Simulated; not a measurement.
# La2Au: one candidate of a structure search

The task: take a trial cell of La2Au to zero force and stress.

Computed with an electronic-structure code (DFT PBE, scalar-relativistic, plane waves, PAW, unless a step's input says otherwise).

1 further run of the same task is left out (it didn't finish).

**1. The structure to begin with**

Symmetry: P6/mmm, No. 191, hexagonal system. The conventional cell has a = 4.251 Å, b = 4.251 Å, c = 4.531 Å, α = 90.00°, β = 90.00°, γ = 120.00°. La (site symmetry -6m2) has 3 La at 2.45 Å as nearest neighbours. Au (site symmetry 6/mmm) is surrounded by 12 La at 3.34 Å.

Coordinates:

```xyz
3
Lattice="4.2511 0.0000 0.0000 -2.1256 3.6816 0.0000 0.0000 0.0000 4.5307" Properties=species:S:1:pos:R:3 pbc="T T T"
La    0.0000    2.4544    2.2653
La    2.1256    1.2272    2.2653
Au    0.0000    0.0000    0.0000
```

The cell is invented: species swapped into a database cell of TiB2 (P6/mmm, No. 191), with Au on the Ti sites and La on the B sites. The dimensions are guesses.

**2. The guess as it stands, on a coarse mesh**

Input file input.yaml:

```yaml
crystal:
  lattice:
    - [4.2511311, 0.0, 0.0]
    - [-2.12556555, 3.68158753, 0.0]
    - [0.0, 0.0, 4.53068509]
  atoms:
    - { symbol: La, position: [0.33333333, 0.66666667, 0.5] }
    - { symbol: La, position: [0.66666667, 0.33333333, 0.5] }
    - { symbol: Au, position: [0.0, 0.0, 0.0] }
basis:
  ecutwfc: 420
kpoints:
  mp_grid: { grid: [6, 6, 4] }
hamiltonian:
  xc: pbe
scf:
  occupations: { method: gaussian, width: 0.1 }
  lower_state_search: "off"
output:
  forces: true
  stress: true
  eigenvalues: true
```

The run is started by

```sh
$ dft run input.yaml --threads 1 --pin off --max-ram 2048MiB --backend cpu --events-out ev --progress --plain --runs-dir out
```

Output, shortened:

```text
Warning: RAYON_NUM_THREADS=1 ignored (pool sized by the plan → 1); use --threads N
[...]
Pseudopotentials: kind: paw
Pseudopotential: La, paw, valence charge 11, recommended cutoff 420 eV (normal), La.paw
Pseudopotential: Au, paw, valence charge 19, recommended cutoff 420 eV (normal), Au.paw
Functional definition: PBE
[...]
Crystal: 3 atoms, lattice volume = 70.909 Å³
Basis set: ecut = 420 eV, 1413 PW (Γ), exchange–correlation on 60×60×64 points (8 copies of the dense FFT grid, shifted against one another)
Bands: 25, of which v1, the nominal top of the filled ones, is band 21 counted from 1 (20 counted from 0)
Symmetry: 24 space group operations
Space group: P6/mmm (ITA 191), of the structure as read, at distance tolerance 4.1e-5 Å
k-points: 21 of 144
[...]
SCF iter   1: F=—  HF=-25645.503241 eV  |F-HF|=—  |Δ(HF+E_count)|=         —  Δρ=3.09e-2  dr2=1.84e0  ethr=1.77e-3  ⟨swp⟩=5.7  Hψ=2576  notcnv=0
[...]
SCF iter   8: F=-25645.087265 eV  HF=-25645.087265 eV  |F-HF|=8.94e-9  |Δ(HF+E_count)|=   1.51e-7  Δρ=8.60e-6  dr2=5.09e-8  ethr=2.44e-10  ⟨swp⟩=9.3  Hψ=2937  notcnv=0
[...]
SCF converged after 8 iterations
Free energy (F): -25645.087265 eV
[...]
E sigma→0 (E₀):  -25645.081872 eV
Entropy (-TS):   -0.010785 eV (-3.595 meV/atom)
Fermi energy:    16.174979 eV
[...]
--- Forces (eV/Å), atoms counted from 1 ---
  atom   1  La     0.00000000    -0.00000000     0.00000000
  atom   2  La     0.00000000     0.00000000     0.00000000
  atom   3  Au     0.00000000    -0.00000000     0.00000000
[...]
--- Stress (GPa, compression-positive) ---
       57.750411      -0.000000       0.000000
       -0.000000      57.750411       0.000000
        0.000000       0.000000      -9.473528
  P = ⅓ Tr σ = 35.3424 GPa (353.424 kbar)
--- Band table (eV; the first three rows and the last of 21) ---
  k-point 0: bands = ["-89.3531", "-40.8370", "-40.7259", "-40.7259", "-18.0714", "-13.5640", "-3.5092", "-3.5092", "-1.0014", "2.3124", "2.5868", "2.5868", "10.7524", "11.4042", "11.8793", "11.8793", "12.1808", "12.1808", "15.9669", "15.9669", "16.7928", "17.5608", "18.2370", "18.6666", "18.9021"]
[...]
```

Run time: 1.5 s. Hardware: 1 thread of Intel Xeon 6975P-C (Granite Rapids), shared host; peak memory 0.39 GiB.

The probe gives pressure 35.3 GPa, largest force 0.00 eV/Å, gap on this mesh none (metal). A cheap, loose relaxation comes first.

**3. Rough relaxation on the coarse mesh**

Edit input.yaml of step 2 so:

```diff
@@ -22 +22,6 @@
   eigenvalues: true
+relax:
+  adjacent_minimum: "off"
+  f_tol: 0.04
+  max_steps: 70
+  cell: { stress_tol: 0.4 }
```

The run is started by

```sh
$ dft run input.yaml --threads 1 --pin off --max-ram 2048MiB --backend cpu --events-out ev --progress --plain --runs-dir out
```

Output:

```text
Warning: RAYON_NUM_THREADS=1 ignored (pool sized by the plan → 1); use --threads N
Engine: dft, x86_64-unknown-linux-gnu
Pseudopotentials: kind: paw
Pseudopotential: La, paw, valence charge 11, recommended cutoff 420 eV (normal), La.paw
Pseudopotential: Au, paw, valence charge 19, recommended cutoff 420 eV (normal), Au.paw
Functional definition: PBE
  parameter kappa = 0.804
  parameter beta = 0.06672455060314922
  exchange = pbe_x(kappa = kappa, mu = beta*pi^2/3)
  correlation = pbe_c(beta = beta)
Crystal: 3 atoms, lattice volume = 70.909 Å³
Basis set: ecut = 420 eV, 1413 PW (Γ), exchange–correlation on 60×60×64 points (8 copies of the dense FFT grid, shifted against one another)
Bands: 25, of which v1, the nominal top of the filled ones, is band 21 counted from 1 (20 counted from 0)
Symmetry: 24 space group operations
Space group: P6/mmm (ITA 191), of the structure as read, at distance tolerance 4.1e-5 Å
k-points: 21 of 144
Non-local potential: La, projectors of the file, l = 0: 3, l = 1: 2, l = 2: 2, l = 3: 3
Non-local potential: Au, projectors of the file, l = 0: 3, l = 1: 2, l = 2: 2, l = 3: 1
PAW form: soft (Blöchl's): semilocal exchange-correlation on the pseudo side does not see the compensation charge
PAW one-centre angular grid: La, 590 points (default); XC on 64 Gauss nodes
PAW one-centre angular grid: Au, 590 points (default); XC on 64 Gauss nodes
Initial density: superposition of atomic densities (neutral atoms: chi_scale 0, normalization atom), corrected by the library's trained network
Initial wavefunctions: pseudopotential atomic-orbital guess
Functional: x = pbe(κ = 0.804, μ = 0.2195149727645171), c = pbe(β = 0.06672455060314922)
SCF iter   1: F=—  HF=-25645.503240 eV  |F-HF|=—  |Δ(HF+E_count)|=         —  Δρ=3.09e-2  dr2=1.84e0  ethr=1.77e-3  ⟨swp⟩=5.7  Hψ=2576  notcnv=0
preconditioner: auto → Kerker (q_TF=auto, 2.490 Å⁻¹)  [metal: Δε(μ)=0.059 eV  Ē_g=10.212 eV  σ=0.100 eV  W_gap=0.32  n_scr=20 (ndim 8)  ℏωp=23.7 eV  f_vac=0.000  D(μ)=1.70/eV (n_scr^D=8)]
SCF iter   2: F=—  HF=-25645.165167 eV  |F-HF|=—  |Δ(HF+E_count)|=   3.38e-1  Δρ=1.18e-2  dr2=3.17e-1  ethr=1.77e-3  ⟨swp⟩=3.0  Hψ=1005  notcnv=0  defer=4
SCF iter   3: F=—  HF=-25645.096347 eV  |F-HF|=—  |Δ(HF+E_count)|=   6.88e-2  Δρ=4.18e-3  dr2=3.13e-2  ethr=7.74e-4  ⟨swp⟩=3.2  Hψ=810  notcnv=0  defer=3
SCF iter   4: F=—  HF=-25645.087850 eV  |F-HF|=—  |Δ(HF+E_count)|=   8.50e-3  Δρ=1.14e-3  dr2=2.69e-3  ethr=7.64e-5  ⟨swp⟩=2.0  Hψ=1138  notcnv=0  defer=4
SCF iter   5: F=—  HF=-25645.087274 eV  |F-HF|=—  |Δ(HF+E_count)|=   5.76e-4  Δρ=4.40e-4  dr2=2.48e-4  ethr=6.57e-6  ⟨swp⟩=2.2  Hψ=757  notcnv=0  defer=4
SCF iter   6: F=—  HF=-25645.087248 eV  |F-HF|=—  |Δ(HF+E_count)|=   2.67e-5  Δρ=1.14e-4  dr2=1.30e-5  ethr=6.04e-7  ⟨swp⟩=2.3  Hψ=908  notcnv=0  defer=4
SCF iter   7: F=—  HF=-25645.087265 eV  |F-HF|=—  |Δ(HF+E_count)|=   1.72e-5  Δρ=3.33e-5  dr2=9.51e-7  ethr=3.17e-8  ⟨swp⟩=2.0  Hψ=897  notcnv=0  defer=4
SCF iter   8: F=-25645.087265 eV  HF=-25645.087265 eV  |F-HF|=8.87e-9  |Δ(HF+E_count)|=   1.51e-7  Δρ=8.60e-6  dr2=5.08e-8  ethr=2.44e-10  ⟨swp⟩=9.3  Hψ=2937  notcnv=0
SCF 1 converged in 8 iterations: F = -25645.087265 eV  dr2 = 5.08e-8
relax step   1: F+E_penalty+E_count = -25645.08726494 eV  Δ(F+E_penalty+E_count) = +0.000e0 eV  max|allowed force component| = 3.701e-16 eV/Å  Δτ_max = 0.0000 Å  P = +35.342 GPa  Ω = 70.909 Å³  (8 SCF iters, dr2 threshold 1.00e-7 eV, accepted)
Crystal: 3 atoms, lattice volume = 77.144 Å³
Basis set: ecut = 420 eV, 1509 PW (Γ), exchange–correlation on 60×60×64 points (8 copies of the dense FFT grid, shifted against one another)
Initial density: handed on by an earlier stage of this run
Initial wavefunctions: those handed on with the density
SCF iter   1: F=—  HF=-25647.488801 eV  |F-HF|=—  |Δ(HF+E_count)|=         —  Δρ=2.68e-2  dr2=1.83e0  ethr=3.10e-3  ⟨swp⟩=8.9  Hψ=3125  notcnv=0
preconditioner: auto → Kerker (q_TF=auto, 2.455 Å⁻¹)  [metal: Δε(μ)=0.033 eV  Ē_g=10.112 eV  σ=0.100 eV  W_gap=0.18  n_scr=20 (ndim 8)  ℏωp=22.8 eV  f_vac=0.000  D(μ)=2.57/eV (n_scr^D=20)]
SCF iter   2: F=—  HF=-25647.139901 eV  |F-HF|=—  |Δ(HF+E_count)|=   3.49e-1  Δρ=1.15e-2  dr2=3.39e-1  ethr=3.10e-3  ⟨swp⟩=3.4  Hψ=999  notcnv=0  defer=1
SCF iter   3: F=—  HF=-25647.062808 eV  |F-HF|=—  |Δ(HF+E_count)|=   7.71e-2  Δρ=4.41e-3  dr2=3.28e-2  ethr=8.27e-4  ⟨swp⟩=3.0  Hψ=961  notcnv=0  defer=1
SCF iter   4: F=—  HF=-25647.052658 eV  |F-HF|=—  |Δ(HF+E_count)|=   1.01e-2  Δρ=1.02e-3  dr2=2.29e-3  ethr=8.01e-5  ⟨swp⟩=2.5  Hψ=1147  notcnv=0  defer=1
SCF iter   5: F=—  HF=-25647.052237 eV  |F-HF|=—  |Δ(HF+E_count)|=   4.21e-4  Δρ=4.29e-4  dr2=2.84e-4  ethr=5.59e-6  ⟨swp⟩=2.0  Hψ=794  notcnv=0  defer=1
SCF iter   6: F=—  HF=-25647.052168 eV  |F-HF|=—  |Δ(HF+E_count)|=   6.85e-5  Δρ=1.28e-4  dr2=2.26e-5  ethr=6.93e-7  ⟨swp⟩=2.1  Hψ=854  notcnv=0  defer=1
SCF iter   7: F=—  HF=-25647.052168 eV  |F-HF|=—  |Δ(HF+E_count)|=   2.29e-7  Δρ=3.29e-5  dr2=9.95e-7  ethr=5.52e-8  ⟨swp⟩=2.1  Hψ=862  notcnv=0  defer=1
SCF iter   8: F=-25647.052169 eV  HF=-25647.052169 eV  |F-HF|=5.89e-8  |Δ(HF+E_count)|=   2.66e-7  Δρ=1.17e-5  dr2=1.19e-7  ethr=7.32e-10  ⟨swp⟩=8.8  Hψ=3179  notcnv=0
SCF 2 converged in 8 iterations: F = -25647.052169 eV  dr2 = 1.19e-7
relax step   2: F+E_penalty+E_count = -25647.05216858 eV  Δ(F+E_penalty+E_count) = -1.965e0 eV  max|allowed force component| = 3.701e-16 eV/Å  Δτ_max = 0.0000 Å  P = +17.207 GPa  Ω = 77.144 Å³  energy of the carried Pulay correction = -9.603e-4 eV  (8 SCF iters, dr2 threshold 3.00e-7 eV, accepted)
Crystal: 3 atoms, lattice volume = 80.041 Å³
Basis set: ecut = 420 eV, 1605 PW (Γ), exchange–correlation on 60×60×64 points (8 copies of the dense FFT grid, shifted against one another)
iter 1 solved again at ethr=2.01e-3 eV; its pass at ethr=3.10e-3 eV (dr2=8.22e-1 eV) is discarded
SCF iter   1: F=—  HF=-25648.561715 eV  |F-HF|=—  |Δ(HF+E_count)|=         —  Δρ=1.81e-2  dr2=8.18e-1  ethr=2.01e-3  ⟨swp⟩=1.1  Hψ=4087  notcnv=0
preconditioner: auto → Kerker (q_TF=auto, 2.440 Å⁻¹)  [metal: Δε(μ)=0.062 eV  Ē_g=9.913 eV  σ=0.100 eV  W_gap=0.34  n_scr=20 (ndim 8)  ℏωp=22.4 eV  f_vac=0.000  D(μ)=2.05/eV (n_scr^D=20)]
SCF iter   2: F=—  HF=-25648.403895 eV  |F-HF|=—  |Δ(HF+E_count)|=   1.58e-1  Δρ=8.76e-3  dr2=1.73e-1  ethr=1.99e-3  ⟨swp⟩=3.8  Hψ=1007  notcnv=0
SCF iter   3: F=—  HF=-25648.359270 eV  |F-HF|=—  |Δ(HF+E_count)|=   4.46e-2  Δρ=2.83e-3  dr2=1.61e-2  ethr=4.22e-4  ⟨swp⟩=2.6  Hψ=1054  notcnv=0
SCF iter   4: F=—  HF=-25648.354982 eV  |F-HF|=—  |Δ(HF+E_count)|=   4.29e-3  Δρ=7.56e-4  dr2=8.84e-4  ethr=3.94e-5  ⟨swp⟩=2.4  Hψ=952  notcnv=0
SCF iter   5: F=—  HF=-25648.354817 eV  |F-HF|=—  |Δ(HF+E_count)|=   1.65e-4  Δρ=3.15e-4  dr2=1.56e-4  ethr=2.16e-6  ⟨swp⟩=2.1  Hψ=817  notcnv=0
SCF iter   6: F=—  HF=-25648.354725 eV  |F-HF|=—  |Δ(HF+E_count)|=   9.12e-5  Δρ=8.99e-5  dr2=1.21e-5  ethr=3.81e-7  ⟨swp⟩=2.1  Hψ=877  notcnv=0
SCF iter   7: F=—  HF=-25648.354725 eV  |F-HF|=—  |Δ(HF+E_count)|=   2.13e-7  Δρ=2.24e-5  dr2=3.69e-7  ethr=2.95e-8  ⟨swp⟩=2.3  Hψ=937  notcnv=0
SCF iter   8: F=-25648.354725 eV  HF=-25648.354725 eV  |F-HF|=8.55e-9  |Δ(HF+E_count)|=   9.08e-8  Δρ=5.97e-6  dr2=4.20e-8  ethr=7.32e-10  ⟨swp⟩=8.6  Hψ=3242  notcnv=0
SCF 3 converged in 8 iterations: F = -25648.354725 eV  dr2 = 4.20e-8
relax step   3: F+E_penalty+E_count = -25648.35472526 eV  Δ(F+E_penalty+E_count) = -1.303e0 eV  max|allowed force component| = 7.401e-17 eV/Å  Δτ_max = 0.0000 Å  P = +8.046 GPa  Ω = 80.041 Å³  energy of the carried Pulay correction = -1.329e-3 eV  (8 SCF iters, dr2 threshold 3.00e-7 eV, accepted)
[... from here on, the SCF cycles and remarks between the steps are left out ...]
relax step   4: F+E_penalty+E_count = -25649.04878849 eV  Δ(F+E_penalty+E_count) = -6.941e-1 eV  max|allowed force component| = 5.921e-16 eV/Å  Δτ_max = 0.0000 Å  P = +4.440 GPa  Ω = 80.766 Å³  energy of the carried Pulay correction = -1.378e-3 eV  (7 SCF iters, dr2 threshold 3.00e-7 eV, accepted)
relax step   5: F+E_penalty+E_count = -25649.55848696 eV  Δ(F+E_penalty+E_count) = -5.097e-1 eV  max|allowed force component| = 7.401e-17 eV/Å  Δτ_max = 0.0000 Å  P = +2.335 GPa  Ω = 80.419 Å³  energy of the carried Pulay correction = -1.273e-3 eV  (7 SCF iters, dr2 threshold 3.00e-7 eV, accepted)
relax step   6: F+E_penalty+E_count = -25649.87432055 eV  Δ(F+E_penalty+E_count) = -3.158e-1 eV  max|allowed force component| = 1.480e-16 eV/Å  Δτ_max = 0.0000 Å  P = +1.403 GPa  Ω = 79.118 Å³  energy of the carried Pulay correction = -1.030e-3 eV  (7 SCF iters, dr2 threshold 3.00e-7 eV, accepted)
relax step   7: F+E_penalty+E_count = -25650.04530690 eV  Δ(F+E_penalty+E_count) = -1.710e-1 eV  max|allowed force component| = 8.635e-17 eV/Å  Δτ_max = 0.0000 Å  P = +0.291 GPa  Ω = 77.358 Å³  energy of the carried Pulay correction = -7.152e-4 eV  (7 SCF iters, dr2 threshold 3.00e-7 eV, accepted)
relax step   8: F+E_penalty+E_count = -25650.05655988 eV  Δ(F+E_penalty+E_count) = -1.125e-2 eV  max|allowed force component| = 7.401e-17 eV/Å  Δτ_max = 0.0000 Å  P = +0.043 GPa  Ω = 76.282 Å³  energy of the carried Pulay correction = -5.272e-4 eV  (6 SCF iters, dr2 threshold 3.00e-7 eV, accepted)
relax step   9: F+E_penalty+E_count = -25650.05880041 eV  Δ(F+E_penalty+E_count) = -2.241e-3 eV  max|allowed force component| = 9.869e-17 eV/Å  Δτ_max = 0.0000 Å  P = +0.032 GPa  Ω = 76.634 Å³  energy of the carried Pulay correction = -5.876e-4 eV  (5 SCF iters, dr2 threshold 3.00e-7 eV, accepted)
relax step  10: F+E_penalty+E_count = -25650.17262435 eV  Δ(F+E_penalty+E_count) = -1.138e-1 eV  max|allowed force component| = 7.710e-17 eV/Å  Δτ_max = 0.0000 Å  P = +2.238 GPa  Ω = 76.634 Å³  stress off target by 3.25e0 GPa  SCF on the basis re-selected at this cell (its energy is not comparable with the rows above)  (7 SCF iters)
relax step  11: F+E_penalty+E_count = -25650.19794437 eV  Δ(F+E_penalty+E_count) = -2.532e-2 eV  max|allowed force component| = 5.551e-17 eV/Å  Δτ_max = 0.0000 Å  P = +0.306 GPa  Ω = 78.633 Å³  energy of the carried Pulay correction = -2.742e-4 eV  (6 SCF iters, dr2 threshold 3.00e-7 eV, accepted)
relax step  12: F+E_penalty+E_count = -25650.19922401 eV  Δ(F+E_penalty+E_count) = -1.280e-3 eV  max|allowed force component| = 5.551e-17 eV/Å  Δτ_max = 0.0000 Å  P = -0.013 GPa  Ω = 78.905 Å³  energy of the carried Pulay correction = -3.189e-4 eV  (5 SCF iters, dr2 threshold 3.00e-7 eV, accepted)
iter 1 solved again at ethr=3.25e-7 eV; its pass at ethr=3.10e-3 eV (dr2=1.33e-4 eV) is discarded
SCF iter   1: F=—  HF=-25650.199423 eV  |F-HF|=—  |Δ(HF+E_count)|=         —  Δρ=1.44e-4  dr2=5.68e-7  ethr=3.25e-7  ⟨swp⟩=4.0  Hψ=4219  notcnv=0
preconditioner: auto → Resta (q_TF=auto, 2.446 Å⁻¹)  ε∞=6.4  [insulator: Δε(μ)=0.133 eV  Ē_g=9.681 eV  σ=0.100 eV  W_gap=0.53  n_scr=26 (ndim 8)  ℏωp=22.5 eV  f_vac=0.000  D(μ)=2.08/eV (n_scr^D=8)  ε∞_Penn≈6.4]
SCF iter   2: F=—  HF=-25650.199462 eV  |F-HF|=—  |Δ(HF+E_count)|=   3.91e-5  Δρ=7.27e-5  dr2=1.49e-7  ethr=1.39e-9  ⟨swp⟩=2.8  Hψ=958  notcnv=0
SCF iter   3: F=—  HF=-25650.199479 eV  |F-HF|=—  |Δ(HF+E_count)|=   1.70e-5  Δρ=2.54e-6  dr2=6.13e-9  ethr=3.63e-10  ⟨swp⟩=2.0  Hψ=862  notcnv=0
SCF iter   4: F=-25650.199479 eV  HF=-25650.199479 eV  |F-HF|=3.38e-10  |Δ(HF+E_count)|=   4.06e-9  Δρ=8.70e-7  dr2=4.17e-10  ethr=4.68e-12  ⟨swp⟩=7.0  Hψ=2492  notcnv=0
SCF 13 converged in 4 iterations: F = -25650.199479 eV  dr2 = 4.17e-10
relax step  13: F+E_penalty+E_count = -25650.19947907 eV  Δ(F+E_penalty+E_count) = -2.551e-4 eV  max|allowed force component| = 3.701e-17 eV/Å  Δτ_max = 0.0000 Å  P = -0.022 GPa  Ω = 78.905 Å³  stress off target by 8.65e-2 GPa  SCF on the basis re-selected at this cell (its energy is not comparable with the rows above)  (4 SCF iters)
basis re-selected at this cell: Δ(F+E_penalty+E_count) = -2.551e-4 eV, ΔP = -0.009 GPa vs the last step (what re-selecting the basis moved, of the pressure what is left beyond the Pulay correction that the steps carried, after the strain that the cell walked since its last selection, with what the two solves' SCF thresholds leave and, on support functions, any second-order correction that the steps lacked; it is no measure of the basis error at this ecutwfc). This SCF's stress stands 8.65e-2 GPa from its target on what of the cell is left free (relax.cell.stress_tol is 4.00e-1 GPa) and its largest allowed force component is 3.70e-17 eV/Å (relax.f_tol is 4.00e-2 eV/Å): within both
SCF converged after 4 iterations
Free energy (F): -25650.199479 eV
Harris-Foulkes:  -25650.199479 eV  (|F-HF|=3.38e-10)
Internal energy: -25650.189078 eV  (E = F + TS)
E sigma→0 (E₀):  -25650.194279 eV
Entropy (-TS):   -0.010401 eV (-3.467 meV/atom)
Fermi energy:    14.824461 eV
--- Per-component energies (eV) ---
  E_band       = -320.501343
  E_kinetic    = 994.918132
  E_local      = -3078.868363  (includes V_loc(G=0)·N_el)
  E_nonlocal   = 263.410198
  E_hartree    = 1280.771002
  E_xc         = -509.525816
  E_vxc        = -574.380277  (∫ρ·V_xc dr)
  E_paw        = -20538.948263  (= ΣΔE_a)
  E_vpaw       = -487.124295  (= ΣTr[D̂ρ^β])
  E_aug_tail   = 0.001447  (compensation charges beyond the density's cutoff)
  E_ewald      = -4061.947414
  E_smearing   = -0.010401  (= −TS)
  E_closure    = 0.000000  (closes the sum)
  Σ components = -25650.199479   (vs F -25650.199479, Δ=0.00e0)
--- Forces (eV/Å), atoms counted from 1 ---
  atom   1  La     0.00000000    -0.00000000     0.00000000
  atom   2  La     0.00000000     0.00000000     0.00000000
  atom   3  Au     0.00000000     0.00000000     0.00000000
  max |Σ_I F_I| component: 9.25e-18 eV/Å
--- Stress (GPa, compression-positive) ---
        0.010432       0.000000       0.000000
        0.000000       0.010432       0.000000
        0.000000       0.000000      -0.086530
  P = ⅓ Tr σ = -0.0219 GPa (-0.219 kbar)
--- Band table (eV; the first three rows and the last of 21) ---
  k-point 0: bands = ["-90.5810", "-42.0008", "-42.0008", "-41.8929", "-18.2347", "-17.3994", "-2.8607", "-2.8607", "-0.7426", "-0.6875", "-0.6875", "-0.1028", "9.4154", "10.4337", "11.0017", "11.0017", "11.3975", "11.3975", "14.0035", "14.8387", "14.8387", "15.8318", "16.2461", "16.3585", "16.4903"]
  k-point 1: bands = ["-90.5807", "-42.0000", "-42.0000", "-41.9038", "-18.1029", "-17.2762", "-2.7074", "-2.7074", "-1.9104", "-1.1045", "-0.5711", "-0.5711", "10.6818", "10.7660", "10.7660", "10.9267", "10.9267", "11.0431", "15.1731", "15.1731", "15.1877", "15.1877", "15.6654", "16.4079", "16.5069"]
  k-point 2: bands = ["-90.5805", "-41.9992", "-41.9992", "-41.9146", "-17.9648", "-17.1476", "-2.8783", "-2.5457", "-2.5457", "-1.9684", "-0.4504", "-0.4504", "10.4283", "10.4283", "10.5617", "10.5617", "11.4352", "13.6327", "14.1836", "14.3627", "14.3627", "15.0655", "15.0655", "16.2893", "16.4578"]
  k-point 20: bands = ["-90.5805", "-41.9992", "-41.9992", "-41.9146", "-17.5759", "-17.5759", "-2.8386", "-2.4366", "-2.4366", "-1.4926", "-1.4926", "0.0229", "10.2734", "10.6358", "10.6358", "11.0178", "11.0178", "12.9216", "13.4119", "14.0289", "14.0289", "15.6486", "15.8070", "15.8070", "16.9001"]
--- Relaxed structure (11 steps of the walk, 11 accepted, 2 SCFs on fresh bases) ---
  F+E_penalty+E_count = -25650.19947907 eV   max|allowed force component| = 3.701e-17 eV/Å   (the final SCF, on the basis selected at the relaxed cell)
  cell:  # Å, volume = 78.9048 Å³
    - [5.2666981598959035, 1.6813678591270558e-33, 0.0]
    - [-2.6333490799479518, 4.56109440053461, 0.0]
    - [0.0, 0.0, 3.2847026095220615]
  atoms:
    - { symbol: La, position: [0.3333333333333333, 0.6666666666666666, 0.49999999999999994] }
    - { symbol: La, position: [0.6666666666666666, 0.3333333333333333, 0.49999999999999994] }
    - { symbol: Au, position: [-3.545953748896325e-36, -3.414842807482077e-35, 0.0] }
```

Wall time 23 s (1 thread of Intel Xeon 6975P-C (Granite Rapids), shared host); peak memory 0.41 GiB.

Step by step:

```csv
step,energy from step 1 (eV/cell),largest force component (eV/Å),pressure (GPa),volume (Å³)
1,0.0000,0.0000,35.34,70.91
2,-1.9649,0.0000,17.21,77.14
3,-3.2675,0.0000,8.05,80.04
4,-3.9615,0.0000,4.44,80.77
5,-4.4712,0.0000,2.33,80.42
6,-4.7871,0.0000,1.40,79.12
7,-4.9580,0.0000,0.29,77.36
8,-4.9693,0.0000,0.04,76.28
9,-4.9715,0.0000,0.03,76.63
10,-5.0854,0.0000,2.24,76.63
11,-5.1107,0.0000,0.31,78.63
12,-5.1120,0.0000,-0.01,78.90
13,-5.1122,0.0000,-0.02,78.90
```

Step 1 is the start. Steps 10, 13 each repeat the geometry before them on a plane-wave basis chosen anew, so the energy can jump there without any move.

|  | before | after | change |
| --- | --- | --- | --- |
| a (Å) | 4.251 | 5.267 | +23.9 % |
| b (Å) | 4.251 | 5.267 | +23.9 % |
| c (Å) | 4.531 | 3.285 | -27.5 % |
| volume (Å³/atom) | 23.64 | 26.30 | +11.3 % |
| shortest distance (Å) | 2.454 | 3.041 | +23.9 % |
| space group (0.01 Å) | P6/mmm | P6/mmm | same |

The run keeps the 24 symmetry operations of the start, so it could not have lowered the symmetry.

[end of part 1 of 2]
